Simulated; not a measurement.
Task: vertical and adiabatic energies of changing the electron count of ILi, with the DFT code, driven from Python. Give the script and its output. Settings (for the species named): r2SCAN, def2-SVP basis, multiplicity 1, D4 dispersion.

```yaml
atoms:
  - { symbol: Li, position_ang: [0.0000, 0.0000, 0.0000] }
  - { symbol: I, position_ang: [0.0000, 0.0000, 2.5950] }
```

`adiabatic_ili.py`:
```python
'''Vertical and adiabatic ionisation of ILi.'''

import itertools

import dft as az
from ase.data import atomic_numbers, covalent_radii
import numpy as np

BASIS_SET = 'def2-SVP'
FUNCTIONAL = 'r2scan'
DISPERSION = 'd4'
NET_CHARGE = 1

geometry_ang = [
    ('Li', (0.0, 0.0, 0.0)),
    ('I', (0.0, 0.0, 2.595)),
]
mol = az.Crystal.molecule()
for symbol, xyz in geometry_ang:
    mol = mol.atom(symbol, xyz)

base = mol.calculation().basis(gaussian=BASIS_SET).functional(FUNCTIONAL, dispersion=DISPERSION)
symbols = [site.symbol for site in mol.cartesian_sites]
start = np.array([site.position_ang for site in mol.cartesian_sites], dtype=float)
report = base.relax(force_tolerance=0.01).run().report
end = np.array(report['positions_ang'])

minimum = az.Crystal.molecule()
for symbol, place in zip(symbols, end):
    minimum = minimum.atom(symbol, place.tolist())
ion = (
    minimum.calculation()
    .basis(gaussian=BASIS_SET)
    .functional(FUNCTIONAL, dispersion=DISPERSION)
    .charge(NET_CHARGE)
    .spin('collinear', total=1)
)
vertical = ion.run().report
settled = ion.relax(force_tolerance=0.01, max_steps=80).run().report
print(f'vertical ionisation energy   {vertical["free_energy_ev"] - report["free_energy_ev"]:.3f} eV')
print(f'adiabatic, no zero point     {settled["free_energy_ev"] - report["free_energy_ev"]:.3f} eV')
print(f'relaxation energy of the ion {vertical["free_energy_ev"] - settled["free_energy_ev"]:.3f} eV')
ionised = np.array(settled['positions_ang'])
# pairs closer than 1.2 times the sum of covalent radii, before or after
radius = [covalent_radii[atomic_numbers[s]] for s in symbols]
span = lambda where, i, j: np.linalg.norm(where[i] - where[j])
bonded = [(i, j) for i, j in itertools.combinations(range(len(symbols)), 2) if min(span(end, i, j), span(ionised, i, j)) < 1.2 * (radius[i] + radius[j])]
print('pair        before    after (A)')
for i, j in bonded:
    print(f'{symbols[i]}{i}-{symbols[j]}{j}'.ljust(10), f'{span(end, i, j):8.4f} {span(ionised, i, j):8.4f}')
```

`python adiabatic_ili.py` gives:
```text
vertical ionisation energy   8.720 eV
adiabatic, no zero point     8.520 eV
relaxation energy of the ion 0.199 eV
pair        before    after (A)
Li0-I1       2.4004   2.7902
```

What to keep in mind:
- The energies are electronic: no zero-point or thermal terms, and the basis set is short of its limit. The product may relax into another structure. Each relaxation finds its nearest minimum, which needn't be the lowest.
- def2 sets replace the cores of elements past krypton by effective core potentials.
- Wall time of the script: 27 s on 1 thread of Arm Neoverse V2, with other jobs on the host, peak memory 0.22 GiB.
